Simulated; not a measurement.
# B3Se: a trial structure relaxed, part 2 of 4

Where does B3Se go from the start given, Ni3Sn (D0_19) type (P6_3/mmc, No. 194)?

DFT PBE, scalar-relativistic, plane waves, PAW. Earlier steps stand in the parts before.

## 3. Rough relaxation on the coarse mesh (candidate A)

input.yaml reads:

```yaml
crystal:
  lattice:
    - [5.1036148737, 0.0, 0.0]
    - [-2.5518074369, 4.4198601318, 0.0]
    - [0.0, 0.0, 4.0964383847]
  atoms:
    - { symbol: B, position: [0.833, 0.666, 0.25] }
    - { symbol: B, position: [0.167, 0.833, 0.75] }
    - { symbol: B, position: [0.334, 0.167, 0.25] }
    - { symbol: B, position: [0.167, 0.334, 0.75] }
    - { symbol: B, position: [0.833, 0.167, 0.25] }
    - { symbol: B, position: [0.666, 0.833, 0.75] }
    - { symbol: Se, position: [0.3333333333, 0.6666666667, 0.25] }
    - { symbol: Se, position: [0.6666666667, 0.3333333333, 0.75] }
basis:
  ecutwfc: 420
kpoints:
  mp_grid: { grid: [6, 6, 4] }
hamiltonian:
  xc: pbe
scf:
  occupations: { method: gaussian, width: 0.1 }
  lower_state_search: "off"
output:
  forces: true
  stress: true
  eigenvalues: true
relax:
  adjacent_minimum: "off"
  f_tol: 0.04
  max_steps: 70
  cell: { stress_tol: 0.4 }
```

Run with:

```
$ dft run input.yaml --threads 1 --pin off --max-ram 2560MiB --backend cpu --events-out ev --progress --plain --runs-dir out
```

Log:

```text
Warning: RAYON_NUM_THREADS=1 ignored (pool sized by the plan → 1); use --threads N
Engine: dft, x86_64-unknown-linux-gnu
Pseudopotentials: kind: paw
Pseudopotential: B, paw, valence charge 3, recommended cutoff 420 eV (normal), B.paw
Pseudopotential: Se, paw, valence charge 16, recommended cutoff 420 eV (normal), Se.paw
Functional definition: PBE
  parameter kappa = 0.804
  parameter beta = 0.06672455060314922
  exchange = pbe_x(kappa = kappa, mu = beta*pi^2/3)
  correlation = pbe_c(beta = beta)
Crystal: 8 atoms, lattice volume = 92.404 Å³
Basis set: ecut = 420 eV, 1807 PW (Γ), exchange–correlation on 72×72×60 points (8 copies of the dense FFT grid, shifted against one another)
Bands: 33, of which v1, the nominal top of the filled ones, is band 25 counted from 1 (24 counted from 0)
Symmetry: 24 space group operations
Space group: P63/mmc (ITA 194), of the structure as read, at distance tolerance 4.5e-5 Å
k-points: 21 of 144
Non-local potential: B, projectors of the file, l = 0: 2, l = 1: 2, l = 2: 1
Non-local potential: Se, projectors of the file, l = 0: 2, l = 1: 2, l = 2: 3, l = 3: 1
PAW form: soft (Blöchl's): semilocal exchange-correlation on the pseudo side does not see the compensation charge
PAW one-centre angular grid: B, 110 points (default); XC on 64 Gauss nodes
PAW one-centre angular grid: Se, 590 points (default); XC on 64 Gauss nodes
Initial density: superposition of atomic densities (neutral atoms: chi_scale 0, normalization atom), corrected by the library's trained network
Initial wavefunctions: pseudopotential atomic-orbital guess
Functional: x = pbe(κ = 0.804, μ = 0.2195149727645171), c = pbe(β = 0.06672455060314922)
SCF iter   1: F=—  HF=-11855.852109 eV  |F-HF|=—  |Δ(HF+E_count)|=         —  Δρ=5.16e-3  dr2=3.60e-2  ethr=1.77e-3  ⟨swp⟩=4.1  Hψ=2489  notcnv=0
preconditioner: auto → Kerker (q_TF=auto, 2.463 Å⁻¹)  [metal: Δε(μ)=0.041 eV  Ē_g=8.374 eV  σ=0.100 eV  W_gap=0.22  n_scr=26 (ndim 8)  ℏωp=21.2 eV  f_vac=0.000  D(μ)=2.22/eV (n_scr^D=8)]
SCF iter   2: F=—  HF=-11855.846356 eV  |F-HF|=—  |Δ(HF+E_count)|=   5.75e-3  Δρ=2.99e-3  dr2=1.10e-2  ethr=7.21e-5  ⟨swp⟩=1.0  Hψ=862  notcnv=0
SCF iter   3: F=—  HF=-11855.844380 eV  |F-HF|=—  |Δ(HF+E_count)|=   1.98e-3  Δρ=4.21e-4  dr2=1.74e-4  ethr=2.19e-5  ⟨swp⟩=2.0  Hψ=851  notcnv=0
SCF iter   4: F=—  HF=-11855.844364 eV  |F-HF|=—  |Δ(HF+E_count)|=   1.57e-5  Δρ=1.64e-4  dr2=2.05e-5  ethr=3.48e-7  ⟨swp⟩=2.0  Hψ=1163  notcnv=0
SCF iter   5: F=—  HF=-11855.844372 eV  |F-HF|=—  |Δ(HF+E_count)|=   7.66e-6  Δρ=4.81e-5  dr2=1.64e-6  ethr=4.10e-8  ⟨swp⟩=2.0  Hψ=1157  notcnv=0
SCF iter   6: F=—  HF=-11855.844372 eV  |F-HF|=—  |Δ(HF+E_count)|=   2.66e-7  Δρ=9.17e-6  dr2=1.05e-7  ethr=3.27e-9  ⟨swp⟩=2.0  Hψ=1153  notcnv=0
SCF iter   7: F=-11855.844372 eV  HF=-11855.844372 eV  |F-HF|=4.92e-9  |Δ(HF+E_count)|=   5.74e-8  Δρ=2.47e-6  dr2=8.06e-9  ethr=2.00e-10  ⟨swp⟩=7.4  Hψ=2419  notcnv=0
SCF 1 converged in 7 iterations: F = -11855.844372 eV  dr2 = 8.06e-9
relax step   1: F+E_penalty+E_count = -11855.84437166 eV  Δ(F+E_penalty+E_count) = +0.000e0 eV  max|allowed force component| = 7.114e-1 eV/Å  Δτ_max = 0.0000 Å  P = -11.595 GPa  Ω = 92.404 Å³  (7 SCF iters, dr2 threshold 1.00e-7 eV, accepted)
Crystal: 8 atoms, lattice volume = 81.336 Å³
Basis set: ecut = 420 eV, 1639 PW (Γ), exchange–correlation on 72×72×60 points (8 copies of the dense FFT grid, shifted against one another)
Initial density: handed on by an earlier stage of this run
Initial wavefunctions: those handed on with the density
iter 1 solved again at ethr=1.17e-3 eV; its pass at ethr=3.10e-3 eV (dr2=5.85e-1 eV) is discarded
SCF iter   1: F=—  HF=-11857.303517 eV  |F-HF|=—  |Δ(HF+E_count)|=         —  Δρ=1.61e-2  dr2=5.92e-1  ethr=1.17e-3  ⟨swp⟩=1.0  Hψ=3869  notcnv=0
preconditioner: auto → Kerker (q_TF=auto, 2.516 Å⁻¹)  [metal: Δε(μ)=0.015 eV  Ē_g=9.095 eV  σ=0.100 eV  W_gap=0.08  n_scr=20 (ndim 8)  ℏωp=22.6 eV  f_vac=0.000  D(μ)=2.62/eV (n_scr^D=20)]
SCF iter   2: F=—  HF=-11857.189136 eV  |F-HF|=—  |Δ(HF+E_count)|=   1.14e-1  Δρ=7.70e-3  dr2=1.56e-1  ethr=1.17e-3  ⟨swp⟩=2.0  Hψ=854  notcnv=0
SCF iter   3: F=—  HF=-11857.149236 eV  |F-HF|=—  |Δ(HF+E_count)|=   3.99e-2  Δρ=1.82e-3  dr2=4.96e-3  ethr=3.12e-4  ⟨swp⟩=2.1  Hψ=1085  notcnv=0  defer=1
SCF iter   4: F=—  HF=-11857.147440 eV  |F-HF|=—  |Δ(HF+E_count)|=   1.80e-3  Δρ=1.06e-3  dr2=7.25e-4  ethr=9.92e-6  ⟨swp⟩=2.0  Hψ=1271  notcnv=0  defer=2
SCF iter   5: F=—  HF=-11857.147332 eV  |F-HF|=—  |Δ(HF+E_count)|=   1.08e-4  Δρ=2.14e-4  dr2=2.35e-5  ethr=1.45e-6  ⟨swp⟩=2.9  Hψ=978  notcnv=0  defer=2
SCF iter   6: F=-11857.147334 eV  HF=-11857.147334 eV  |F-HF|=6.83e-8  |Δ(HF+E_count)|=   1.98e-6  Δρ=2.30e-5  dr2=3.11e-7  ethr=1.60e-9  ⟨swp⟩=5.0  Hψ=3083  notcnv=0
the search or the solves at the SCF's close seem to have found levels that the self-consistency loop had missed (the run counts 1). By its estimate they hold under 1e-12 electrons; where the run keeps them, the occupations were computed again with them
SCF 2 converged in 6 iterations: F = -11857.147334 eV  dr2 = 3.11e-7
relax step   2: F+E_penalty+E_count = -11857.14733364 eV  Δ(F+E_penalty+E_count) = -1.303e0 eV  max|allowed force component| = 1.495e0 eV/Å  Δτ_max = 0.1049 Å  P = -5.393 GPa  Ω = 81.336 Å³  energy of the carried Pulay correction = +6.799e-3 eV  (6 SCF iters, dr2 threshold 8.00e-7 eV, accepted)
Crystal: 8 atoms, lattice volume = 71.121 Å³
Basis set: ecut = 420 eV, 1387 PW (Γ), exchange–correlation on 72×72×60 points (8 copies of the dense FFT grid, shifted against one another)
iter 1 solved again at ethr=3.03e-3 eV; its pass at ethr=3.10e-3 eV (dr2=1.52e0 eV) is discarded
SCF iter   1: F=—  HF=-11858.722433 eV  |F-HF|=—  |Δ(HF+E_count)|=         —  Δρ=2.90e-2  dr2=1.53e0  ethr=3.03e-3  ⟨swp⟩=1.0  Hψ=4008  notcnv=0
preconditioner: auto → Kerker (q_TF=auto, 2.573 Å⁻¹)  [metal: Δε(μ)=0.034 eV  Ē_g=10.072 eV  σ=0.100 eV  W_gap=0.18  n_scr=20 (ndim 8)  ℏωp=24.1 eV  f_vac=0.000  D(μ)=4.35/eV (n_scr^D=46)]
SCF iter   2: F=—  HF=-11858.415078 eV  |F-HF|=—  |Δ(HF+E_count)|=   3.07e-1  Δρ=1.54e-2  dr2=4.60e-1  ethr=3.03e-3  ⟨swp⟩=2.0  Hψ=855  notcnv=0
preconditioner: auto → Resta (q_TF=auto, 2.573 Å⁻¹)  ε∞=6.7  [insulator: Δε(μ)=0.174 eV  Ē_g=10.124 eV  σ=0.100 eV  W_gap=0.52  n_scr=20 (ndim 8)  ℏωp=24.1 eV  f_vac=0.000  D(μ)=5.11/eV (n_scr^D=58)  ε∞_Penn≈6.7]
SCF iter   3: F=—  HF=-11858.278687 eV  |F-HF|=—  |Δ(HF+E_count)|=   1.36e-1  Δρ=2.45e-3  dr2=7.40e-3  ethr=9.20e-4  ⟨swp⟩=2.5  Hψ=1178  notcnv=0  defer=19
SCF iter   4: F=—  HF=-11858.272841 eV  |F-HF|=—  |Δ(HF+E_count)|=   5.85e-3  Δρ=1.32e-3  dr2=9.60e-4  ethr=1.48e-5  ⟨swp⟩=2.0  Hψ=1260  notcnv=0  defer=21
SCF iter   5: F=—  HF=-11858.272650 eV  |F-HF|=—  |Δ(HF+E_count)|=   1.91e-4  Δρ=3.67e-4  dr2=5.53e-5  ethr=1.92e-6  ⟨swp⟩=2.0  Hψ=1093  notcnv=0  defer=21
SCF iter   6: F=—  HF=-11858.272641 eV  |F-HF|=—  |Δ(HF+E_count)|=   9.17e-6  Δρ=3.53e-5  dr2=9.64e-7  ethr=1.11e-7  ⟨swp⟩=1.0  Hψ=664  notcnv=0  defer=21
SCF iter   7: F=-11858.272641 eV  HF=-11858.272641 eV  |F-HF|=1.84e-10  |Δ(HF+E_count)|=   2.13e-8  Δρ=4.19e-6  dr2=5.42e-9  ethr=1.60e-9  ⟨swp⟩=7.7  Hψ=2865  notcnv=0
SCF 3 converged in 7 iterations: F = -11858.272641 eV  dr2 = 5.42e-9
relax step   3: F+E_penalty+E_count = -11858.27264092 eV  Δ(F+E_penalty+E_count) = -1.125e0 eV  max|allowed force component| = 1.690e0 eV/Å  Δτ_max = 0.1266 Å  P = +13.164 GPa  Ω = 71.121 Å³  energy of the carried Pulay correction = +1.389e-2 eV  (7 SCF iters, dr2 threshold 8.00e-7 eV, accepted)
[... from here on, the SCF cycles and remarks between the steps are left out ...]
relax step   4: F+E_penalty+E_count = -11858.11484267 eV  Δ(F+E_penalty+E_count) = +1.578e-1 eV  max|allowed force component| = 2.218e0 eV/Å  Δτ_max = 0.1861 Å  P = +40.679 GPa  Ω = 67.007 Å³  energy of the carried Pulay correction = +1.701e-2 eV  (7 SCF iters, dr2 threshold 8.00e-7 eV, rejected (line search))
relax step   5: F+E_penalty+E_count = -11859.28103747 eV  Δ(F+E_penalty+E_count) = -1.008e0 eV  max|allowed force component| = 1.288e0 eV/Å  Δτ_max = 0.0905 Å  P = +9.676 GPa  Ω = 73.776 Å³  energy of the carried Pulay correction = +1.197e-2 eV  (9 SCF iters, accepted)
relax step   6: F+E_penalty+E_count = -11860.08779551 eV  Δ(F+E_penalty+E_count) = -8.068e-1 eV  max|allowed force component| = 1.837e-1 eV/Å  Δτ_max = 0.0908 Å  P = +8.795 GPa  Ω = 76.770 Å³  energy of the carried Pulay correction = +9.864e-3 eV  (7 SCF iters, dr2 threshold 8.00e-7 eV, accepted)
relax step   7: F+E_penalty+E_count = -11860.80938280 eV  Δ(F+E_penalty+E_count) = -7.216e-1 eV  max|allowed force component| = 6.329e-1 eV/Å  Δτ_max = 0.0652 Å  P = +6.358 GPa  Ω = 79.916 Å³  energy of the carried Pulay correction = +7.735e-3 eV  (6 SCF iters, dr2 threshold 8.00e-7 eV, accepted)
relax step   8: F+E_penalty+E_count = -11861.50763266 eV  Δ(F+E_penalty+E_count) = -6.982e-1 eV  max|allowed force component| = 3.063e-1 eV/Å  Δτ_max = 0.0244 Å  P = +4.229 GPa  Ω = 81.864 Å³  energy of the carried Pulay correction = +6.455e-3 eV  (7 SCF iters, dr2 threshold 8.00e-7 eV, accepted)
relax step   9: F+E_penalty+E_count = -11862.52171895 eV  Δ(F+E_penalty+E_count) = -1.014e0 eV  max|allowed force component| = 9.163e-1 eV/Å  Δτ_max = 0.0170 Å  P = +3.527 GPa  Ω = 82.419 Å³  energy of the carried Pulay correction = +6.096e-3 eV  (7 SCF iters, dr2 threshold 8.00e-7 eV, accepted)
relax step  10: F+E_penalty+E_count = -11863.35188141 eV  Δ(F+E_penalty+E_count) = -8.302e-1 eV  max|allowed force component| = 6.089e-1 eV/Å  Δτ_max = 0.0041 Å  P = +5.158 GPa  Ω = 81.629 Å³  energy of the carried Pulay correction = +6.607e-3 eV  (7 SCF iters, dr2 threshold 8.00e-7 eV, accepted)
relax step  11: F+E_penalty+E_count = -11863.29141895 eV  Δ(F+E_penalty+E_count) = +6.046e-2 eV  max|allowed force component| = 6.685e-1 eV/Å  Δτ_max = 0.1254 Å  P = -8.404 GPa  Ω = 83.679 Å³  energy of the carried Pulay correction = +5.288e-3 eV  (8 SCF iters, dr2 threshold 8.00e-7 eV, rejected (line search))
relax step  12: F+E_penalty+E_count = -11863.57737192 eV  Δ(F+E_penalty+E_count) = -2.255e-1 eV  max|allowed force component| = 2.646e-1 eV/Å  Δτ_max = 0.0416 Å  P = +0.393 GPa  Ω = 81.784 Å³  energy of the carried Pulay correction = +6.507e-3 eV  (10 SCF iters, accepted)
relax step  13: F+E_penalty+E_count = -11863.83793442 eV  Δ(F+E_penalty+E_count) = -2.606e-1 eV  max|allowed force component| = 3.165e-1 eV/Å  Δτ_max = 0.0322 Å  P = +1.517 GPa  Ω = 80.626 Å³  energy of the carried Pulay correction = +7.265e-3 eV  (7 SCF iters, dr2 threshold 8.00e-7 eV, accepted)
relax step  14: F+E_penalty+E_count = -11864.10954188 eV  Δ(F+E_penalty+E_count) = -2.716e-1 eV  max|allowed force component| = 1.088e-1 eV/Å  Δτ_max = 0.0536 Å  P = +3.051 GPa  Ω = 79.026 Å³  energy of the carried Pulay correction = +8.329e-3 eV  (6 SCF iters, dr2 threshold 8.00e-7 eV, accepted)
relax step  15: F+E_penalty+E_count = -11863.87936939 eV  Δ(F+E_penalty+E_count) = +2.302e-1 eV  max|allowed force component| = 1.468e-1 eV/Å  Δτ_max = 0.0159 Å  P = +1.470 GPa  Ω = 82.110 Å³  energy of the carried Pulay correction = +6.295e-3 eV  (7 SCF iters, dr2 threshold 8.00e-7 eV, rejected (line search))
relax step  16: F+E_penalty+E_count = -11864.16115233 eV  Δ(F+E_penalty+E_count) = -5.161e-2 eV  max|allowed force component| = 7.431e-2 eV/Å  Δτ_max = 0.0228 Å  P = +0.455 GPa  Ω = 81.697 Å³  energy of the carried Pulay correction = +6.564e-3 eV  (8 SCF iters, accepted)
relax step  17: F+E_penalty+E_count = -11864.16262196 eV  Δ(F+E_penalty+E_count) = -1.470e-3 eV  max|allowed force component| = 2.002e-2 eV/Å  Δτ_max = 0.0045 Å  P = +0.279 GPa  Ω = 81.559 Å³  energy of the carried Pulay correction = +6.653e-3 eV  (4 SCF iters, dr2 threshold 8.00e-7 eV, accepted)
relax step  18: F+E_penalty+E_count = -11864.16222432 eV  Δ(F+E_penalty+E_count) = +3.976e-4 eV  max|allowed force component| = 3.372e-2 eV/Å  Δτ_max = 0.0021 Å  P = -0.432 GPa  Ω = 81.849 Å³  energy of the carried Pulay correction = +6.465e-3 eV  (5 SCF iters, dr2 threshold 7.61e-7 eV, rejected (line search))
relax step  19: F+E_penalty+E_count = -11864.16275546 eV  Δ(F+E_penalty+E_count) = -1.335e-4 eV  max|allowed force component| = 4.402e-3 eV/Å  Δτ_max = 0.0005 Å  P = +0.057 GPa  Ω = 81.649 Å³  energy of the carried Pulay correction = +6.595e-3 eV  (7 SCF iters, accepted)
relax step  20: F+E_penalty+E_count = -11864.21540556 eV  Δ(F+E_penalty+E_count) = -5.265e-2 eV  max|allowed force component| = 6.127e-3 eV/Å  Δτ_max = 0.0000 Å  P = +0.667 GPa  Ω = 81.649 Å³  stress off target by 1.02e0 GPa  SCF on the basis re-selected at this cell (its energy is not comparable with the rows above)  (5 SCF iters)
relax step  21: F+E_penalty+E_count = -11864.21654935 eV  Δ(F+E_penalty+E_count) = -1.144e-3 eV  max|allowed force component| = 6.695e-4 eV/Å  Δτ_max = 0.0020 Å  P = +0.035 GPa  Ω = 82.173 Å³  energy of the carried Pulay correction = -5.523e-4 eV  (5 SCF iters, dr2 threshold 8.00e-7 eV, accepted)
iter 1 solved again at ethr=8.75e-9 eV; its pass at ethr=3.10e-3 eV (dr2=4.38e-6 eV) is discarded
SCF iter   1: F=—  HF=-11864.216958 eV  |F-HF|=—  |Δ(HF+E_count)|=         —  Δρ=1.62e-4  dr2=7.12e-7  ethr=8.75e-9  ⟨swp⟩=3.4  Hψ=4705  notcnv=0
preconditioner: auto → Kerker (q_TF=auto, 2.511 Å⁻¹)  [metal: Δε(μ)=0.044 eV  Ē_g=9.717 eV  σ=0.100 eV  W_gap=0.24  n_scr=20 (ndim 8)  ℏωp=22.4 eV  f_vac=0.000  D(μ)=4.04/eV (n_scr^D=32)]
SCF iter   2: F=—  HF=-11864.217049 eV  |F-HF|=—  |Δ(HF+E_count)|=   9.12e-5  Δρ=8.24e-5  dr2=2.54e-7  ethr=1.42e-9  ⟨swp⟩=1.0  Hψ=695  notcnv=0
SCF iter   3: F=—  HF=-11864.217076 eV  |F-HF|=—  |Δ(HF+E_count)|=   2.65e-5  Δρ=4.74e-6  dr2=1.82e-8  ethr=5.09e-10  ⟨swp⟩=1.9  Hψ=976  notcnv=0
SCF iter   4: F=-11864.217076 eV  HF=-11864.217076 eV  |F-HF|=4.49e-10  |Δ(HF+E_count)|=   3.62e-8  Δρ=1.50e-6  dr2=2.79e-9  ethr=1.02e-11  ⟨swp⟩=5.2  Hψ=2681  notcnv=0
SCF 22 converged in 4 iterations: F = -11864.217076 eV  dr2 = 2.79e-9
relax step  22: F+E_penalty+E_count = -11864.21707576 eV  Δ(F+E_penalty+E_count) = -5.264e-4 eV  max|allowed force component| = 7.449e-4 eV/Å  Δτ_max = 0.0000 Å  P = +0.043 GPa  Ω = 82.173 Å³  stress off target by 6.56e-2 GPa  SCF on the basis re-selected at this cell (its energy is not comparable with the rows above)  (4 SCF iters)
basis re-selected at this cell: Δ(F+E_penalty+E_count) = -5.264e-4 eV, ΔP = +0.008 GPa vs the last step (what re-selecting the basis moved, of the pressure what is left beyond the Pulay correction that the steps carried, after the strain that the cell walked since its last selection, with what the two solves' SCF thresholds leave and, on support functions, any second-order correction that the steps lacked; it is no measure of the basis error at this ecutwfc). This SCF's stress stands 6.56e-2 GPa from its target on what of the cell is left free (relax.cell.stress_tol is 4.00e-1 GPa) and its largest allowed force component is 7.45e-4 eV/Å (relax.f_tol is 4.00e-2 eV/Å): within both
SCF converged after 4 iterations
Free energy (F): -11864.217076 eV
Harris-Foulkes:  -11864.217076 eV  (|F-HF|=4.49e-10)
Internal energy: -11864.196877 eV  (E = F + TS)
E sigma→0 (E₀):  -11864.206976 eV
Entropy (-TS):   -0.020199 eV (-2.525 meV/atom)
Fermi energy:    11.000942 eV
--- Per-component energies (eV) ---
  E_band       = -617.952599
  E_kinetic    = 511.298046
  E_local      = -4763.843073  (includes V_loc(G=0)·N_el)
  E_nonlocal   = -1113.656064
  E_hartree    = 2375.506892
  E_xc         = -396.895957
  E_vxc        = -419.926210  (∫ρ·V_xc dr)
  E_paw        = -4296.010435  (= ΣΔE_a)
  E_vpaw       = 417.163581  (= ΣTr[D̂ρ^β])
  E_aug_tail   = -0.001127  (compensation charges beyond the density's cutoff)
  E_ewald      = -4180.595158
  E_smearing   = -0.020199  (= −TS)
  E_closure    = 0.000000  (closes the sum)
  Σ components = -11864.217076   (vs F -11864.217076, Δ=0.00e0)
--- Forces (eV/Å), atoms counted from 1 ---
  atom   1  B     -0.00000000     0.00074487    -0.00000000
  atom   2  B     -0.00064508     0.00037244    -0.00000000
  atom   3  B     -0.00064508    -0.00037244     0.00000000
  atom   4  B      0.00000000    -0.00074487     0.00000000
  atom   5  B      0.00064508    -0.00037244     0.00000000
  atom   6  B      0.00064508     0.00037244    -0.00000000
  atom   7  Se    -0.00000000    -0.00000000     0.00000000
  atom   8  Se     0.00000000     0.00000000    -0.00000000
  max |Σ_I F_I| component: 7.39e-17 eV/Å
--- Stress (GPa, compression-positive) ---
        0.065623       0.000000       0.000000
        0.000000       0.065623      -0.000000
        0.000000      -0.000000      -0.002811
  P = ⅓ Tr σ = 0.0428 GPa (0.428 kbar)
--- Band table (eV; the first three rows and the last of 21) ---
  k-point 0: bands = ["-37.6498", "-37.6498", "-37.5945", "-37.5945", "-37.5942", "-37.5942", "-37.5274", "-37.5274", "-37.5270", "-37.5270", "-5.6680", "-3.3906", "-3.1086", "0.3265", "0.3265", "2.8701", "2.8701", "8.2470", "8.4070", "8.4070", "8.6998", "10.4878", "11.0393", "11.0393", "12.4609", "12.4609", "14.0430", "14.2982", "14.4412", "15.3366", "15.3366", "16.0730", "16.0730"]
  k-point 1: bands = ["-37.6302", "-37.6302", "-37.5999", "-37.5999", "-37.5997", "-37.5997", "-37.5269", "-37.5269", "-37.5266", "-37.5266", "-4.6155", "-2.3836", "-2.0586", "1.2175", "1.2175", "3.8193", "3.8193", "4.0272", "8.0364", "8.0576", "8.7521", "8.7521", "9.3870", "9.3870", "10.7154", "11.6754", "12.2683", "12.2683", "12.7659", "12.7659", "15.7699", "16.8261", "16.8261"]
  k-point 2: bands = ["-37.6106", "-37.6106", "-37.6053", "-37.6053", "-37.6053", "-37.6053", "-37.5263", "-37.5263", "-37.5263", "-37.5263", "-1.8623", "-1.8623", "0.4139", "0.4139", "3.6323", "3.6323", "3.6323", "3.6323", "4.0250", "4.0250", "8.1171", "8.1171", "8.1171", "8.1171", "11.7684", "11.7684", "11.7684", "11.7684", "13.2605", "13.2605", "15.1766", "15.1766", "17.2991"]
  k-point 20: bands = ["-37.6106", "-37.6106", "-37.6053", "-37.6053", "-37.6052", "-37.6052", "-37.5263", "-37.5263", "-37.5263", "-37.5263", "-1.2993", "-1.2993", "-0.6067", "-0.6067", "2.6894", "2.6894", "4.6773", "4.6773", "4.7566", "4.7566", "8.2432", "8.2432", "9.8030", "9.8030", "10.6784", "10.6784", "11.4775", "11.4775", "11.9097", "11.9097", "14.1797", "14.1797", "15.4060"]
--- Relaxed structure (20 steps of the walk, 16 accepted, 2 SCFs on fresh bases) ---
  F+E_penalty+E_count = -11864.21707576 eV   max|allowed force component| = 7.449e-4 eV/Å   (the final SCF, on the basis selected at the relaxed cell)
  cell:  # Å, volume = 82.1731 Å³
    - [5.913478981356914, 3.3448437939157416e-11, -1.689800727888689e-17]
    - [-2.9567394907074243, 5.1212230225836874, 8.449003639526216e-18]
    - [-1.356325807390832e-17, -3.4174532294671345e-33, 2.7133956744294587]
  atoms:
    - { symbol: B, position: [0.8791431317360345, 0.7582862634720688, 0.25] }
    - { symbol: B, position: [0.12085686826396586, 0.8791431317360344, 0.75] }
    - { symbol: B, position: [0.24171373652793152, 0.12085686826396573, 0.25] }
    - { symbol: B, position: [0.12085686826396576, 0.24171373652793152, 0.75] }
    - { symbol: B, position: [0.8791431317360341, 0.12085686826396576, 0.25] }
    - { symbol: B, position: [0.7582862634720686, 0.8791431317360341, 0.75] }
    - { symbol: Se, position: [0.33333333333333337, 0.6666666666666667, 0.25] }
    - { symbol: Se, position: [0.6666666666666667, 0.33333333333333337, 0.75] }
```

Run time: 1.7 min. Hardware: 1 thread of Intel Xeon Platinum 8488C (Sapphire Rapids), shared host; peak memory 0.46 GiB.

Step by step:

```csv
step,energy from step 1 (eV/cell),largest force component (eV/Å),pressure (GPa),volume (Å³)
1,0.0000,0.7114,-11.59,92.40
2,-1.3030,1.4950,-5.39,81.34
3,-2.4283,1.6903,13.16,71.12
4,-2.2705,2.2180,40.68,67.01
5,-3.4367,1.2877,9.68,73.78
6,-4.2434,0.1837,8.80,76.77
7,-4.9650,0.6329,6.36,79.92
8,-5.6633,0.3063,4.23,81.86
9,-6.6773,0.9163,3.53,82.42
10,-7.5075,0.6089,5.16,81.63
11,-7.4470,0.6685,-8.40,83.68
12,-7.7330,0.2646,0.39,81.78
13,-7.9936,0.3165,1.52,80.63
14,-8.2652,0.1088,3.05,79.03
15,-8.0350,0.1468,1.47,82.11
16,-8.3168,0.0743,0.46,81.70
17,-8.3183,0.0200,0.28,81.56
18,-8.3179,0.0337,-0.43,81.85
19,-8.3184,0.0044,0.06,81.65
20,-8.3710,0.0061,0.67,81.65
21,-8.3722,0.0007,0.03,82.17
22,-8.3727,0.0007,0.04,82.17
```

Step 1 is the start. Steps 20, 22 each repeat the geometry before them on a plane-wave basis chosen anew, so the energy can jump there without any move. Steps 4, 11, 15, 18 were tried and not accepted.

|  | before | after | change |
| --- | --- | --- | --- |
| a (Å) | 5.104 | 5.913 | +15.9 % |
| b (Å) | 5.104 | 5.913 | +15.9 % |
| c (Å) | 4.096 | 2.713 | -33.8 % |
| volume (Å³/atom) | 11.55 | 10.27 | -11.1 % |
| shortest distance (Å) | 2.521 | 1.837 | -27.2 % |
| space group (0.01 Å) | P6_3/mmc | P6_3/mmc | same |

The run keeps the 24 symmetry operations of the start, so it could not have lowered the symmetry.

[end of part 2 of 4]
